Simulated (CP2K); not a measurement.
# CH6BNO2 (SMILES OBNCO) at PBE/TZV2P-MOLOPT-PBE-GTH (core potential)

What is the energy change on altering one bond length of CH6BNO2 at PBE/TZV2P-MOLOPT-PBE-GTH (core potential)? 

Program for the calculation: CP2K 2026.2.

## Step 1: Starting point

CH6BNO2 has 11 atoms, charge 0, and is taken as a singlet. As SMILES, `OBNCO`. Geometry: relaxed at PBE0-D4/def2-TZVP. This is a higher conformer, about 10 kJ/mol above the lowest found by a separate search.

Bond lengths: O1–B2 1.362 Å, B2–N3 1.416 Å, N3–C4 1.423 Å, C4–O5 1.424 Å, O1–H6 0.965 Å, B2–H7 1.197 Å, N3–H8 1.004 Å, C4–H9 1.100 Å, C4–H10 1.096 Å, O5–H11 0.962 Å. Some angles: O1–B2–N3 121.8°, B2–N3–C4 124.5°, N3–C4–O5 109.1°, O1–B2–H7 118.8°, N3–B2–H7 119.3°, B2–O1–H6 111.4°, B2–N3–H8 119.6°, C4–N3–H8 115.8°, N3–C4–H9 110.6°, N3–C4–H10 109.5°.

## Step 2: The energy at PBE/TZV2P-MOLOPT-PBE-GTH (core potential)

calc.inp

```
&global
   project_name calc
   run_type ENERGY
   print_level MEDIUM
&end
&force_eval
   method Quickstep
   &dft
      basis_set_file_name BASIS_MOLOPT_UZH
      potential_file_name POTENTIAL_UZH
      ! Quickstep
      &qs
         method GPW
         eps_default 1.0E-10
      &end
      &mgrid
         cutoff 400
         rel_cutoff 50
         ngrids 4
      &end
      &poisson
         periodic NONE
         poisson_solver MULTIPOLE
      &end
      &scf
         scf_guess ATOMIC
         eps_scf 1.0E-06
         max_scf 80
         added_mos 5
         &diagonalization
            algorithm STANDARD
         &end
         &mixing
            method BROYDEN_MIXING
            alpha 0.3
            nbuffer 8
         &end
      &end
      &xc
         &xc_functional PBE
         &end
      &end
      ! extra output
      &print
         &moments
            periodic F
            reference COM
            max_moment 1
         &end
         &mo ON
            energies T
            occupation_numbers T
            ndigits 6
            &each
               qs_scf 0
            &end
            add_last NUMERIC
         &end
         &hirshfeld OFF
         &end
      &end
   &end
   &subsys
      &cell
         abc 8.9 10.8 11.8
         periodic NONE
      &end
      &coord
         O     -0.365300     1.867300     0.524000
         B     -0.151000     0.776300     1.310700
         N      0.041300    -0.514500     0.761600
         C     -0.074500    -0.827100    -0.621300
         O      0.833500    -0.016400    -1.360600
         H     -0.145900     1.684700    -0.397300
         H     -0.135500     0.915900     2.499600
         H      0.344000    -1.265700     1.354800
         H     -1.095800    -0.629000    -0.978300
         H      0.142100    -1.890000    -0.774600
         H      0.672700    -0.158500    -2.298200
      &end
      &topology
         &center_coordinates
         &end
      &end
      &kind O
         basis_set TZV2P-MOLOPT-PBE-GTH-q6
         potential GTH-PBE-q6
      &end
      &kind B
         basis_set TZV2P-MOLOPT-PBE-GTH-q3
         potential GTH-PBE-q3
      &end
      &kind N
         basis_set TZV2P-MOLOPT-PBE-GTH-q5
         potential GTH-PBE-q5
      &end
      &kind C
         basis_set TZV2P-MOLOPT-PBE-GTH-q4
         potential GTH-PBE-q4
      &end
      &kind H
         basis_set TZV2P-MOLOPT-PBE-GTH-q1
         potential GTH-PBE-q1
      &end
   &end
&end
```

Started as:

```sh
$ OMP_NUM_THREADS=1 cp2k.psmp -i calc.inp > calc.out 2>&1
```

Log:

```text
CP2K| version string:                                       CP2K version 2026.2
[...]
 GLOBAL| Method name                                                        CP2K
[...]
 GLOBAL| Run type                                                         ENERGY
[...]
 DFT| Spin restricted Kohn-Sham (RKS) calculation                            RKS
 DFT| Multiplicity                                                             1
[...]
 DFT| Charge                                                                   0
[...]
 FUNCTIONAL| PBE:
 QS| Method:                                                                 GPW
[...]
 QS| Density cutoff [a.u.]:                                                200.0
[...]
 QS| Relative density cutoff [a.u.]:                                        25.0
[...]
                             - Atoms:                                         11
[...]
                             - Spherical basis functions:                    229
[...]
 Number of electrons:                                                         30
[...]
     1 NoMix/Diag. 0.30E+00    1.5     1.20292537       -53.7684758762 -5.38E+01
[...]
    26 Broy./Diag. 0.30E+00    1.9     0.00000087       -54.1486264876  6.13E-07
  *** SCF run converged in    26 steps ***
[...]
  Overlap energy of the core charge distribution:               0.00000372793818
  Self energy of the core charge distribution:               -135.75478445900495
  Core Hamiltonian energy:                                     40.58858562933288
  Hartree energy:                                              55.62565780996417
  Exchange-correlation energy:                                -14.60808919585263
  Total energy:                                               -54.14862648762234
[...]
                     Mulliken Population Analysis
 #  Atom  Element  Kind  Atomic population                           Net charge
       1     O        1          6.418600                             -0.418600
       2     B        2          2.354948                              0.645052
       3     N        3          5.431269                             -0.431269
       4     C        4          3.342984                              0.657016
       5     O        1          6.454330                             -0.454330
       6     H        5          0.833874                              0.166126
       7     H        5          1.048592                             -0.048592
       8     H        5          1.067695                             -0.067695
       9     H        5          1.054471                             -0.054471
      10     H        5          1.050286                             -0.050286
      11     H        5          0.942950                              0.057050
 # Total charge                             30.000000                  0.000000
[...]
  Dipole moment [Debye]
    X= -0.2391712E+00 Y= -0.3008563E+01 Z= -0.2335588E+01  Total=      3.8162323
 ENERGY| Total FORCE_EVAL ( QS ) energy [hartree]            -54.148626487622344
[...]
```

Run time: 49 s. Hardware: 1 thread of Arm Neoverse V1, shared host; peak memory 1.5 GiB.

## Step 3: The distorted shape at the same level

job.inp

```
&GLOBAL
   PROJECT job
   RUN_TYPE ENERGY
   PRINT_LEVEL MEDIUM
&END GLOBAL

&FORCE_EVAL
   METHOD QS
   &DFT
      BASIS_SET_FILE_NAME BASIS_MOLOPT_UZH
      POTENTIAL_FILE_NAME POTENTIAL_UZH
      &QS
         METHOD GPW
         EPS_DEFAULT 1.0E-10
      &END QS
      &MGRID
         CUTOFF 400
         REL_CUTOFF 50
         NGRIDS 4
      &END MGRID
      &POISSON
         PERIODIC NONE
         POISSON_SOLVER MULTIPOLE
      &END POISSON
      &SCF
         SCF_GUESS ATOMIC
         EPS_SCF 1.0E-06
         MAX_SCF 50
         &OT
            MINIMIZER DIIS
            PRECONDITIONER FULL_ALL
         &END OT
         &OUTER_SCF
            EPS_SCF 1.0E-06
            MAX_SCF 10
         &END OUTER_SCF
      &END SCF
      &XC
         &XC_FUNCTIONAL PBE
         &END XC_FUNCTIONAL
      &END XC
      &PRINT
         &MOMENTS
            PERIODIC F
            REFERENCE COM
            MAX_MOMENT 1
         &END MOMENTS
         &MO_CUBES
            NLUMO 5
            NHOMO -1
            WRITE_CUBE F
         &END MO_CUBES
         &HIRSHFELD OFF
         &END HIRSHFELD
      &END PRINT
   &END DFT
   &SUBSYS
      &CELL
         ABC 8.9 10.9 12.5
         PERIODIC NONE
      &END CELL
      &COORD
         O     -0.307397     2.023607     1.215481
         B     -0.093097     0.932607     2.002181
         N      0.099203    -0.358193     1.453081
         C     -0.074500    -0.827100    -0.621300
         O      0.833500    -0.016400    -1.360600
         H     -0.087997     1.841007     0.294181
         H     -0.077597     1.072207     3.191081
         H      0.401903    -1.109393     2.046281
         H     -1.095800    -0.629000    -0.978300
         H      0.142100    -1.890000    -0.774600
         H      0.672700    -0.158500    -2.298200
      &END COORD
      &TOPOLOGY
         &CENTER_COORDINATES
         &END CENTER_COORDINATES
      &END TOPOLOGY
      &KIND O
         BASIS_SET TZV2P-MOLOPT-PBE-GTH-q6
         POTENTIAL GTH-PBE-q6
      &END KIND
      &KIND B
         BASIS_SET TZV2P-MOLOPT-PBE-GTH-q3
         POTENTIAL GTH-PBE-q3
      &END KIND
      &KIND N
         BASIS_SET TZV2P-MOLOPT-PBE-GTH-q5
         POTENTIAL GTH-PBE-q5
      &END KIND
      &KIND C
         BASIS_SET TZV2P-MOLOPT-PBE-GTH-q4
         POTENTIAL GTH-PBE-q4
      &END KIND
      &KIND H
         BASIS_SET TZV2P-MOLOPT-PBE-GTH-q1
         POTENTIAL GTH-PBE-q1
      &END KIND
   &END SUBSYS
&END FORCE_EVAL
```

Started as:

```sh
$ OMP_NUM_THREADS=1 cp2k.psmp -i job.inp -o job.out
```

Log, cut to the lines that bear on the results:

```text
CP2K| version string:                                       CP2K version 2026.2
[...]
 GLOBAL| Method name                                                        CP2K
[...]
 GLOBAL| Run type                                                         ENERGY
[...]
 DFT| Spin restricted Kohn-Sham (RKS) calculation                            RKS
 DFT| Multiplicity                                                             1
[...]
 DFT| Charge                                                                   0
[...]
 FUNCTIONAL| PBE:
 QS| Method:                                                                 GPW
[...]
 QS| Density cutoff [a.u.]:                                                200.0
[...]
 QS| Relative density cutoff [a.u.]:                                        25.0
[...]
                             - Atoms:                                         11
[...]
                             - Spherical basis functions:                    229
[...]
 Number of electrons:                                                         30
[...]
     1 OT DIIS     0.15E+00    1.6     0.11507117       -50.6846028985 -5.07E+01
[...]
    45 OT DIIS     0.15E+00    1.7     0.00000089       -54.0497842035 -1.76E-10
  *** SCF run converged in    45 steps ***
[...]
  Overlap energy of the core charge distribution:               0.00000371925635
  Self energy of the core charge distribution:               -135.75478445900495
  Core Hamiltonian energy:                                     40.01478192513603
  Hartree energy:                                              56.09535063208173
  Exchange-correlation energy:                                -14.40513602101360
  Total energy:                                               -54.04978420354446
[...]
                     Mulliken Population Analysis
 #  Atom  Element  Kind  Atomic population                           Net charge
       1     O        1          6.380349                             -0.380349
       2     B        2          2.424930                              0.575070
       3     N        3          5.428845                             -0.428845
       4     C        4          3.469977                              0.530023
[...]
  Dipole moment [Debye]
    X= -0.2934811E+00 Y= -0.3091800E+01 Z= -0.3656929E+01  Total=      4.7977587
[...]
 HOMO - LUMO gap [eV] :    2.785450
 ENERGY| Total FORCE_EVAL ( QS ) energy [hartree]            -54.049784203544462
[...]
```

Wall time 81 s (1 thread of Arm Neoverse V1, shared host); peak memory 0.91 GiB.

## Step 4: Results

Level: PBE/TZV2P-MOLOPT-PBE-GTH (core potential).

| quantity | value |
| --- | --- |
| first shape: total energy | -54.14863 Eh |
| first shape: dipole moment | 3.82 D |
| first shape: HOMO energy | -6.21 eV |
| first shape: LUMO energy | -0.25 eV |
| first shape: HOMO–LUMO gap | 5.97 eV |
| distorted shape: total energy | -54.04978 Eh |
| distorted shape: dipole moment | 4.80 D |
| distorted shape: HOMO energy | -5.81 eV |
| distorted shape: LUMO energy | -3.03 eV |
| distorted shape: HOMO–LUMO gap | 2.79 eV |
| energy change with the N3–C4 bond stretched from 1.423 to 2.134 Å | 2.690 eV |

In words: With the N3–C4 bond stretched from 1.423 to 2.134 Å the energy rises by 2.69 eV (260 kJ/mol). The first shape isn't relaxed at this level, so the change isn't measured from a minimum.
